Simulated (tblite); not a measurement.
**GeBr2F2 (SMILES [F][Ge]([F])([Br])[Br]) at GFN1-xTB**

Aim: the energy change on altering one bond length of GeBr2F2 at GFN1-xTB, from 2 runs. 

The results are computed with tblite 0.8.0.

16 further runs of the same task are left out: 16 set aside as unsound or not needed.

## (1) The system as given

GeBr2F2 has 5 atoms, charge 0, and is taken as a singlet. SMILES: `[F][Ge]([F])([Br])[Br]`. Geometry: relaxed at PBE0-D4/def2-TZVP.

Bond lengths: F1–Ge2 1.709 Å, Ge2–F3 1.709 Å, Ge2–Br4 2.253 Å, Ge2–Br5 2.253 Å. Angles: F1–Ge2–F3 105.4°, F1–Ge2–Br4 109.2°, F1–Ge2–Br5 109.2°, F3–Ge2–Br4 109.2°, F3–Ge2–Br5 109.2°, Br4–Ge2–Br5 114.3°.

## (2) Energy and gradient at GFN1-xTB

calc.py

```python
import json
import numpy as np
from tblite.interface import Calculator
from tblite.interface import symbols_to_numbers

geometry = """
F      1.196100    -1.222000     0.456100
Ge     0.023000    -0.044400     0.058300
F     -0.787700     0.300700     1.522900
Br    -1.442200    -0.925400    -1.408600
Br     1.060600     1.817700    -0.670100
"""
lines = [l.split() for l in geometry.strip().splitlines()]
symbols = [l[0] for l in lines]
numbers = np.array(symbols_to_numbers(symbols))
positions = np.array([l[1:4] for l in lines], float) / 0.52917721

tb = Calculator("GFN1-xTB", numbers, positions, charge=0, uhf=0)
tb.set("accuracy", 0.1)
tb.add("spin-polarization", 1.0)
wfn = tb.singlepoint()

print(f"Energy: {wfn.get('energy'):.8f} Eh")
eps = np.atleast_2d(wfn.get("orbital-energies")) * 27.211386
occ = np.atleast_2d(wfn.get("orbital-occupations"))
filled = occ.sum(axis=0) if eps.shape[0] == 1 else occ[0]
homo = np.nonzero(filled > 0.5)[0].max()
print(f"HOMO {eps[0, homo]:.4f} eV")
if homo + 1 < eps.shape[1]:
    print(f"LUMO {eps[0, homo + 1]:.4f} eV, gap {eps[0, homo + 1] - eps[0, homo]:.4f} eV")
mu = wfn.get("dipole") * 2.541746
print(f"Dipole moment: {np.linalg.norm(mu):.4f} D, components " + " ".join(f"{c:.4f}" for c in mu))
q = wfn.get("charges")
g = wfn.get("gradient")
print("atom     charge      dE/dx        dE/dy        dE/dz   (Eh/bohr)")
for i, s in enumerate(symbols):
    print(f"{s:<2}{i + 1:<3} {q[i]:9.4f} {g[i, 0]:12.7f} {g[i, 1]:12.7f} {g[i, 2]:12.7f}")
print(f"gradient norm {np.linalg.norm(g):.6f} Eh/bohr")
out = {k: np.asarray(wfn.get(k)).tolist() for k in ("energy", "gradient", "charges", "dipole", "orbital-energies", "orbital-occupations")}
out.update(symbols=symbols, positions=(positions * 0.529177210903).tolist())
json.dump(out, open("results.json", "w"))
```

Run with:

```console
python calc.py
```

What it wrote:

```text
------------------------------------------------------------
  cycle        total energy    energy error   density error
------------------------------------------------------------
      1     -19.08781201590  -1.9120372E+01   4.2794319E-01
      2     -17.70249974071   1.3853123E+00   6.7440286E-01
      3     -19.56960060248  -1.8671009E+00   2.1108369E-01
      4     -19.85644211267  -2.8684151E-01   3.6672944E-02
      5     -19.86536312601  -8.9210133E-03   2.3970159E-02
      6     -19.86446415960   8.9896640E-04   1.9860152E-02
      7     -19.86744599661  -2.9818370E-03   2.7031669E-03
      8     -19.86743804784   7.9487780E-06   2.1670411E-03
      9     -19.86747343842  -3.5390583E-05   6.5181378E-04
     10     -19.86747690322  -3.4648044E-06   8.2692947E-05
     11     -19.86747692846  -2.5233216E-08   2.9668767E-05
     12     -19.86747693302  -4.5643915E-09   2.6990071E-06
     13     -19.86747693304  -2.3884894E-11   1.7276259E-07
------------------------------------------------------------

 total:                                   0.024 sec
Energy: -19.86747693 Eh
HOMO -13.0320 eV
LUMO -7.7135 eV, gap 5.3186 eV
Dipole moment: 1.2091 D, components -0.2105 0.4863 -1.0868
atom     charge      dE/dx        dE/dy        dE/dz   (Eh/bohr)
F 1     -0.3127    0.0071606   -0.0073305    0.0029368
Ge2      0.6604   -0.0039052    0.0090295   -0.0201856
F 3     -0.3127   -0.0047825    0.0018322    0.0093666
Br4     -0.0176    0.0069714    0.0050398    0.0057723
Br5     -0.0175   -0.0054443   -0.0085709    0.0021099
gradient norm 0.030769 Eh/bohr
```

It took 0.3 s on 1 thread of Intel Xeon at 2.50GHz (Skylake/Cascade Lake), shared host.

## (3) The distorted shape, same level

xtb_job.py

```python
import json
import numpy as np
from tblite.interface import Calculator
from tblite.interface import symbols_to_numbers

geometry = """
F      0.677314    -2.153025     0.820290
Ge    -0.495786    -0.975425     0.422490
F     -1.306486    -0.630325     1.887090
Br    -1.960986    -1.856425    -1.044410
Br     1.060600     1.817700    -0.670100
"""
lines = [l.split() for l in geometry.strip().splitlines()]
symbols = [l[0] for l in lines]
numbers = np.array(symbols_to_numbers(symbols))
positions = np.array([l[1:4] for l in lines], float) / 0.52917721

tb = Calculator("GFN1-xTB", numbers, positions, charge=0, uhf=0)
tb.set("verbosity", 0)
tb.set("accuracy", 0.1)
tb.add("spin-polarization", 1.0)
wfn = tb.singlepoint()

print(f"E(total): {wfn.get('energy'):.8f} Eh")
eps = np.atleast_2d(wfn.get("orbital-energies")) * 27.211386
occ = np.atleast_2d(wfn.get("orbital-occupations"))
filled = occ.sum(axis=0) if eps.shape[0] == 1 else occ[0]
homo = np.nonzero(filled > 0.5)[0].max()
print("  MO   occupation   energy/eV")
for i in range(max(0, homo - 4), min(eps.shape[1], homo + 5)):
    print(f"{i + 1:4d} {filled[i]:10.4f} {eps[0, i]:12.4f}")
mu = wfn.get("dipole") * 2.541746
print(f"|mu|: {np.linalg.norm(mu):.4f} D, components " + " ".join(f"{c:.4f}" for c in mu))
q = wfn.get("charges")
g = wfn.get("gradient")
print("atom     charge      dE/dx        dE/dy        dE/dz   (Eh/bohr)")
for i, s in enumerate(symbols):
    print(f"{s:<2}{i + 1:<3} {q[i]:9.4f} {g[i, 0]:12.7f} {g[i, 1]:12.7f} {g[i, 2]:12.7f}")
print(f"gradient norm {np.linalg.norm(g):.6f} Eh/bohr")
out = {k: np.asarray(wfn.get(k)).tolist() for k in ("energy", "gradient", "charges", "dipole", "orbital-energies", "orbital-occupations")}
out.update(symbols=symbols, positions=(positions * 0.529177210903).tolist())
json.dump(out, open("results.json", "w"))
```

Run with:

```console
python xtb_job.py
```

What it wrote:

```text
E(total): -19.76750945 Eh
  MO   occupation   energy/eV
  12     1.0000     -13.7876
  13     1.0000     -13.7464
  14     1.0000     -11.6380
  15     1.0000     -11.3470
  16     1.0000     -11.3329
  17     0.0000     -10.3494
  18     0.0000      -6.1964
  19     0.0000      -5.6690
  20     0.0000      -4.9602
|mu|: 1.9805 D, components -1.2968 -1.4606 -0.3279
atom     charge      dE/dx        dE/dy        dE/dz   (Eh/bohr)
F 1     -0.2784    0.0062529   -0.0065443    0.0020525
Ge2      0.6821   -0.0272336   -0.0335453   -0.0027968
F 3     -0.2784   -0.0045876    0.0017720    0.0078893
Br4      0.0119    0.0059651    0.0033000    0.0063846
Br5     -0.1372    0.0196031    0.0350176   -0.0135295
gradient norm 0.062675 Eh/bohr
```

Run time: 0.35 s. Hardware: 1 thread of Intel Xeon at 2.50GHz (Skylake/Cascade Lake), shared host.

## (4) Results

Level: GFN1-xTB.

| quantity | value |
| --- | --- |
| first shape: total energy | -19.86748 Eh |
| first shape: dipole moment | 1.21 D |
| first shape: HOMO energy | -13.03 eV |
| first shape: LUMO energy | -7.71 eV |
| first shape: HOMO–LUMO gap | 5.32 eV |
| first shape: largest force on an atom | 1.155 eV/Å |
| distorted shape: total energy | -19.76751 Eh |
| distorted shape: dipole moment | 1.98 D |
| distorted shape: HOMO energy | -11.33 eV |
| distorted shape: LUMO energy | -10.35 eV |
| distorted shape: HOMO–LUMO gap | 0.98 eV |
| distorted shape: largest force on an atom | 2.227 eV/Å |
| energy change with the Ge2–Br5 bond stretched from 2.253 to 3.379 Å | 2.720 eV |

**Reading.** With the Ge2–Br5 bond stretched from 2.253 to 3.379 Å the energy rises by 2.72 eV (262 kJ/mol). The first shape isn't relaxed at this level, so the change isn't measured from a minimum. The largest force (first shape) is 1.15 eV/Å: the shape isn't a stationary point for this species at this level.
